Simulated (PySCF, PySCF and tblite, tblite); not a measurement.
**C₄H₁₀O₂S: conformers and averaged spectra**

Which conformers does C₄H₁₀O₂S (`CCCS(C)(=O)=O`) populate, and what do their averaged NMR parameters look like?

Computed with tblite 0.8.0 (tight binding) and PySCF 2.14.0 (DFT, with response routines of our own); each step states its level. Atoms count from 0 throughout.

## 1. The starting structure

17 atoms, charge 0, multiplicity 1; geometry from: MMFF94s geometry.

Bonds of the start (Å): C0–C1 1.51, C0–H7 1.10, C0–H8 1.09, C0–H9 1.10, C1–C2 1.54, C1–H10 1.09, C1–H11 1.10, C2–H12 1.08, C2–H13 1.09, C2–S3 1.79, C4–H14 1.08, C4–H15 1.09, C4–H16 1.09, S3–C4 1.78, S3–O5 1.44, S3–O6 1.45.

## 2. GFN2-xTB relaxation, conformer 1

What the job is given:

```
{"job": {"xc": "GFN2-xTB", "basis": "xTB", "kind": "relax"}, "charge": 0, "multiplicity": 1}
C     -2.251200     0.496500     0.388600
C     -1.473800    -0.611400    -0.286400
C     -0.025000    -0.736800     0.228900
S      1.018900     0.614400    -0.316300
C      2.631200     0.055800     0.200800
O      1.003400     0.647000    -1.759700
O      0.705100     1.786500     0.474900
H     -3.303800     0.451900     0.088500
H     -1.879300     1.482000     0.103800
H     -2.224600     0.413600     1.484400
H     -1.488500    -0.474600    -1.364500
H     -1.984900    -1.567100    -0.071500
H      0.405300    -1.649400    -0.164400
H      0.009500    -0.774200     1.315700
H      2.633200    -0.074000     1.277900
H      3.353600     0.826600    -0.074700
H      2.864000    -0.874600    -0.316400
```

Command:

```
> OMP_NUM_THREADS=1 python ens_run.py task.json out
```

This one command runs the whole study; its stages follow in the order run.

The program printed:

```text
step      E/eV     max force
  0    -680.73454    1.078
  1    -680.77822    0.510
  2    -680.79698    0.342
  3    -680.80954    0.257
  4    -680.81513    0.191
  5    -680.81855    0.154
  6    -680.82149    0.118
  7    -680.82336    0.101
  8    -680.82484    0.093
  9    -680.82578    0.067
 10    -680.82660    0.073
 11    -680.82744    0.081
 12    -680.82849    0.089
 13    -680.82980    0.089
 14    -680.83137    0.099
 15    -680.83301    0.100
 16    -680.83463    0.105
 17    -680.83612    0.095
 18    -680.83736    0.084
 19    -680.83835    0.077
 20    -680.83918    0.076
 21    -680.83994    0.072
 22    -680.84065    0.062
 23    -680.84126    0.075
 24    -680.84171    0.061
 25    -680.84207    0.063
 26    -680.84243    0.055
 27    -680.84281    0.048
 28    -680.84317    0.043
 29    -680.84354    0.051
 30    -680.84398    0.057
 31    -680.84456    0.056
 32    -680.84520    0.078
 33    -680.84575    0.065
 34    -680.84615    0.051
 35    -680.84647    0.048
 36    -680.84676    0.040
 37    -680.84705    0.038
 38    -680.84705    0.038
 39    -680.84718    0.030
 40    -680.84742    0.030
 41    -680.84747    0.034
 42    -680.84763    0.027
 43    -680.84774    0.023
 44    -680.84782    0.022
 45    -680.84789    0.020
 46    -680.84797    0.020
 47    -680.84804    0.021
 48    -680.84811    0.025
 49    -680.84816    0.027
 50    -680.84822    0.025
 51    -680.84831    0.022
 52    -680.84840    0.021
 53    -680.84849    0.026
 54    -680.84858    0.030
 55    -680.84869    0.028
 56    -680.84882    0.030
 57    -680.84896    0.027
 58    -680.84909    0.023
 59    -680.84922    0.029
 60    -680.84937    0.030
 61    -680.84951    0.027
 62    -680.84959    0.018
 63    -680.84963    0.014
 64    -680.84966    0.013
 65    -680.84968    0.014
 66    -680.84971    0.017
 67    -680.84974    0.014
 68    -680.84976    0.012
 69    -680.84979    0.015
 70    -680.84983    0.014
 71    -680.84986    0.015
 72    -680.84990    0.012
 73    -680.84993    0.014
 74    -680.84996    0.018
 75    -680.84999    0.016
 76    -680.85002    0.011
 77    -680.85004    0.010
 78    -680.85006    0.009
 79    -680.85007    0.007
 80    -680.85008    0.009
 81    -680.85009    0.012
 82    -680.85011    0.011
 83    -680.85012    0.008
 84    -680.85013    0.007
 85    -680.85014    0.007
 86    -680.85014    0.005
 87    -680.85015    0.005
 88    -680.85015    0.004
```

Wall time 0.49 s (1 thread of Arm Neoverse V1, shared host).

Relaxing gained 0.116 eV and moved the atoms by 0.14 Å on average (rms).

**GFN2-xTB relaxation, conformer 2**

What the job is given:

```
{"job": {"xc": "GFN2-xTB", "basis": "xTB", "kind": "relax"}, "charge": 0, "multiplicity": 1}
C      2.190200    -1.160500    -0.073800
C      0.801800    -0.641900    -0.482500
C      0.472200     0.639100     0.262800
S     -1.114600     1.338700    -0.230200
C     -2.304900     0.116200     0.306800
O     -1.334300     2.515800     0.584700
O     -1.159000     1.412400    -1.672500
H      2.964600    -0.420600    -0.311000
H      2.416200    -2.088400    -0.605500
H      2.221900    -1.364900     1.005700
H      0.060300    -1.421400    -0.254400
H      0.781700    -0.487400    -1.554600
H      1.204900     1.417000     0.057800
H      0.435500     0.488300     1.340400
H     -3.304500     0.537900     0.131000
H     -2.164000    -0.080700     1.375100
H     -2.175100    -0.787400    -0.286900
```

The program printed:

```text
step      E/eV     max force
  0    -680.76747    0.893
  1    -680.79667    0.422
  2    -680.80884    0.269
  3    -680.81424    0.181
  4    -680.81745    0.133
  5    -680.81933    0.135
  6    -680.82091    0.097
  7    -680.82210    0.082
  8    -680.82293    0.057
  9    -680.82343    0.044
 10    -680.82379    0.048
 11    -680.82414    0.048
 12    -680.82453    0.057
 13    -680.82500    0.065
 14    -680.82556    0.068
 15    -680.82617    0.069
 16    -680.82676    0.066
 17    -680.82729    0.053
 18    -680.82781    0.074
 19    -680.82834    0.072
 20    -680.82883    0.052
 21    -680.82920    0.039
 22    -680.82920    0.039
 23    -680.82934    0.030
 24    -680.82956    0.031
 25    -680.82961    0.031
 26    -680.82970    0.024
 27    -680.82977    0.021
 28    -680.82984    0.029
 29    -680.82995    0.029
 30    -680.83006    0.027
 31    -680.83018    0.028
 32    -680.83030    0.028
 33    -680.83044    0.037
 34    -680.83060    0.036
 35    -680.83076    0.030
 36    -680.83092    0.031
 37    -680.83107    0.035
 38    -680.83121    0.030
 39    -680.83131    0.022
 40    -680.83139    0.019
 41    -680.83146    0.024
 42    -680.83155    0.031
 43    -680.83164    0.026
 44    -680.83173    0.019
 45    -680.83179    0.015
 46    -680.83183    0.015
 47    -680.83188    0.018
 48    -680.83195    0.024
 49    -680.83205    0.022
 50    -680.83215    0.021
 51    -680.83226    0.030
 52    -680.83238    0.031
 53    -680.83249    0.032
 54    -680.83258    0.020
 55    -680.83263    0.015
 56    -680.83267    0.017
 57    -680.83272    0.020
 58    -680.83277    0.019
 59    -680.83282    0.014
 60    -680.83285    0.013
 61    -680.83288    0.015
 62    -680.83290    0.013
 63    -680.83292    0.009
 64    -680.83294    0.009
 65    -680.83295    0.014
 66    -680.83298    0.018
 67    -680.83301    0.018
 68    -680.83305    0.022
 69    -680.83309    0.021
 70    -680.83313    0.018
 71    -680.83316    0.014
 72    -680.83318    0.015
 73    -680.83320    0.014
 74    -680.83322    0.015
 75    -680.83325    0.018
 76    -680.83328    0.013
 77    -680.83331    0.010
 78    -680.83332    0.011
 79    -680.83334    0.013
 80    -680.83336    0.010
 81    -680.83337    0.007
 82    -680.83338    0.008
 83    -680.83339    0.010
 84    -680.83340    0.011
 85    -680.83341    0.006
 86    -680.83341    0.006
 87    -680.83342    0.009
 88    -680.83344    0.014
 89    -680.83345    0.014
 90    -680.83346    0.008
 91    -680.83347    0.008
 92    -680.83349    0.010
 93    -680.83350    0.016
 94    -680.83353    0.019
 95    -680.83355    0.016
 96    -680.83358    0.012
 97    -680.83361    0.014
 98    -680.83363    0.017
 99    -680.83366    0.011
100    -680.83367    0.011
101    -680.83368    0.010
102    -680.83370    0.010
103    -680.83371    0.009
104    -680.83372    0.006
105    -680.83372    0.004
```

Run time: 0.58 s. Hardware: 1 thread of Arm Neoverse V1, shared host.

Relaxing gained 0.066 eV and moved the atoms by 0.12 Å on average (rms).

## 3. GFN2-xTB relaxation, conformer 3

What the job is given:

```
{"job": {"xc": "GFN2-xTB", "basis": "xTB", "kind": "relax"}, "charge": 0, "multiplicity": 1}
C      2.615100     0.017400    -0.332800
C      1.288200    -0.696700    -0.089900
C      0.132900     0.269900    -0.033300
S     -1.423000    -0.563700     0.250600
C     -2.602600     0.754800     0.272000
O     -1.715100    -1.406100    -0.894000
O     -1.384900    -1.124300     1.594000
H      2.591200     0.556200    -1.284600
H      3.438500    -0.699400    -0.358500
H      2.808800     0.745700     0.464800
H      1.355500    -1.253900     0.863600
H      1.128800    -1.448900    -0.866800
H      0.019700     0.807100    -0.978000
H      0.258100     1.001300     0.767100
H     -2.579400     1.263700    -0.704100
H     -2.348000     1.454000     1.077300
H     -3.590800     0.335000     0.444300
```

The program printed:

```text
step      E/eV     max force
  0    -680.73573    1.374
  1    -680.79128    0.633
  2    -680.80347    0.352
  3    -680.81373    0.335
  4    -680.81842    0.242
  5    -680.82172    0.134
  6    -680.82365    0.108
  7    -680.82493    0.107
  8    -680.82586    0.058
  9    -680.82628    0.039
 10    -680.82628    0.039
 11    -680.82643    0.030
 12    -680.82685    0.054
 13    -680.82704    0.058
 14    -680.82746    0.087
 15    -680.82808    0.101
 16    -680.82849    0.064
 17    -680.82901    0.057
 18    -680.82959    0.073
 19    -680.83030    0.115
 20    -680.83103    0.109
 21    -680.83173    0.064
 22    -680.83235    0.068
 23    -680.83288    0.069
 24    -680.83332    0.070
 25    -680.83368    0.052
 26    -680.83398    0.046
 27    -680.83426    0.049
 28    -680.83451    0.059
 29    -680.83468    0.046
 30    -680.83480    0.028
 31    -680.83490    0.025
 32    -680.83498    0.029
 33    -680.83505    0.024
 34    -680.83511    0.020
 35    -680.83518    0.022
 36    -680.83527    0.029
 37    -680.83537    0.026
 38    -680.83544    0.019
 39    -680.83548    0.016
 40    -680.83551    0.014
 41    -680.83553    0.012
 42    -680.83554    0.006
 43    -680.83554    0.004
```

Run time: 0.27 s. Hardware: 1 thread of Arm Neoverse V1, shared host.

Gain 0.100 eV; displacement 0.08 Å root mean square.

GFN2-xTB relaxation, conformer 4:

What the job is given:

```
{"job": {"xc": "GFN2-xTB", "basis": "xTB", "kind": "relax"}, "charge": 0, "multiplicity": 1}
C      2.020400     0.426500     0.206400
C      0.751100     0.731300     1.001200
C     -0.133200    -0.486300     1.238400
S     -0.958900    -1.126000    -0.222600
C     -1.749000     0.268100    -0.959200
O      0.041600    -1.627600    -1.137700
O     -2.012600    -2.010800     0.249800
H      2.555500    -0.427300     0.620000
H      2.690800     1.288700     0.236000
H      1.776300     0.231400    -0.838300
H      0.200500     1.541900     0.534500
H      1.064500     1.095000     1.996600
H     -0.946300    -0.212900     1.945700
H      0.425500    -1.312000     1.674300
H     -2.378100    -0.085900    -1.781400
H     -0.989900     0.944900    -1.350400
H     -2.365100     0.772900    -0.215700
```

The program printed:

```text
step      E/eV     max force
  0    -680.71260    1.355
  1    -680.76826    0.583
  2    -680.77959    0.297
  3    -680.78822    0.257
  4    -680.79291    0.232
  5    -680.79594    0.124
  6    -680.79807    0.122
  7    -680.79993    0.126
  8    -680.80207    0.135
  9    -680.80399    0.128
 10    -680.80570    0.085
 11    -680.80721    0.121
 12    -680.80881    0.117
 13    -680.81070    0.120
 14    -680.81275    0.115
 15    -680.81454    0.106
 16    -680.81606    0.108
 17    -680.81753    0.096
 18    -680.81892    0.083
 19    -680.82005    0.083
 20    -680.82085    0.083
 21    -680.82148    0.067
 22    -680.82211    0.062
 23    -680.82272    0.062
 24    -680.82319    0.050
 25    -680.82356    0.053
 26    -680.82390    0.049
 27    -680.82429    0.050
 28    -680.82473    0.054
 29    -680.82522    0.052
 30    -680.82578    0.059
 31    -680.82634    0.057
 32    -680.82682    0.053
 33    -680.82717    0.038
 34    -680.82717    0.038
 35    -680.82732    0.033
 36    -680.82769    0.049
 37    -680.82778    0.038
 38    -680.82798    0.048
 39    -680.82821    0.037
 40    -680.82832    0.025
 41    -680.82843    0.029
 42    -680.82853    0.028
 43    -680.82863    0.025
 44    -680.82871    0.023
 45    -680.82879    0.020
 46    -680.82887    0.025
 47    -680.82898    0.024
 48    -680.82909    0.031
 49    -680.82921    0.032
 50    -680.82934    0.033
 51    -680.82951    0.034
 52    -680.82970    0.036
 53    -680.82987    0.032
 54    -680.82999    0.024
 55    -680.83010    0.025
 56    -680.83021    0.027
 57    -680.83033    0.032
 58    -680.83043    0.025
 59    -680.83052    0.024
 60    -680.83062    0.024
 61    -680.83073    0.031
 62    -680.83082    0.028
 63    -680.83089    0.020
 64    -680.83094    0.017
 65    -680.83101    0.027
 66    -680.83108    0.030
 67    -680.83114    0.021
 68    -680.83119    0.020
 69    -680.83123    0.019
 70    -680.83126    0.015
 71    -680.83128    0.011
 72    -680.83130    0.008
 73    -680.83131    0.007
 74    -680.83131    0.007
 75    -680.83132    0.008
 76    -680.83133    0.012
 77    -680.83135    0.013
 78    -680.83137    0.010
 79    -680.83138    0.008
 80    -680.83139    0.009
 81    -680.83140    0.008
 82    -680.83142    0.009
 83    -680.83142    0.007
 84    -680.83143    0.007
 85    -680.83144    0.008
 86    -680.83145    0.008
 87    -680.83146    0.008
 88    -680.83147    0.009
 89    -680.83148    0.011
 90    -680.83150    0.012
 91    -680.83152    0.013
 92    -680.83155    0.014
 93    -680.83158    0.015
 94    -680.83160    0.014
 95    -680.83162    0.012
 96    -680.83163    0.008
 97    -680.83164    0.008
 98    -680.83165    0.007
 99    -680.83166    0.007
100    -680.83167    0.009
101    -680.83168    0.009
102    -680.83169    0.009
103    -680.83169    0.007
104    -680.83170    0.008
105    -680.83171    0.009
106    -680.83173    0.011
107    -680.83175    0.012
108    -680.83176    0.010
109    -680.83178    0.011
110    -680.83180    0.011
111    -680.83182    0.009
112    -680.83184    0.009
113    -680.83185    0.010
114    -680.83187    0.011
115    -680.83188    0.010
116    -680.83189    0.007
117    -680.83190    0.006
118    -680.83191    0.007
119    -680.83191    0.007
120    -680.83192    0.006
121    -680.83193    0.005
122    -680.83193    0.004
123    -680.83194    0.005
124    -680.83194    0.006
125    -680.83195    0.005
126    -680.83195    0.005
127    -680.83195    0.005
128    -680.83195    0.004
129    -680.83196    0.005
130    -680.83196    0.006
131    -680.83197    0.007
132    -680.83198    0.008
133    -680.83199    0.009
134    -680.83200    0.011
135    -680.83202    0.012
136    -680.83205    0.013
137    -680.83208    0.014
138    -680.83211    0.013
139    -680.83214    0.009
140    -680.83216    0.009
141    -680.83217    0.009
142    -680.83218    0.009
143    -680.83220    0.012
144    -680.83221    0.009
145    -680.83222    0.006
146    -680.83222    0.005
147    -680.83223    0.005
148    -680.83223    0.004
149    -680.83224    0.005
150    -680.83224    0.006
151    -680.83225    0.006
152    -680.83225    0.006
153    -680.83226    0.005
154    -680.83226    0.009
155    -680.83227    0.007
156    -680.83227    0.005
157    -680.83228    0.004
```

Run time: 0.86 s. Hardware: 1 thread of Arm Neoverse V1, shared host.

The energy fell by 0.120 eV, and the atoms moved 0.17 Å (root mean square).

[end of part 1 of 3]
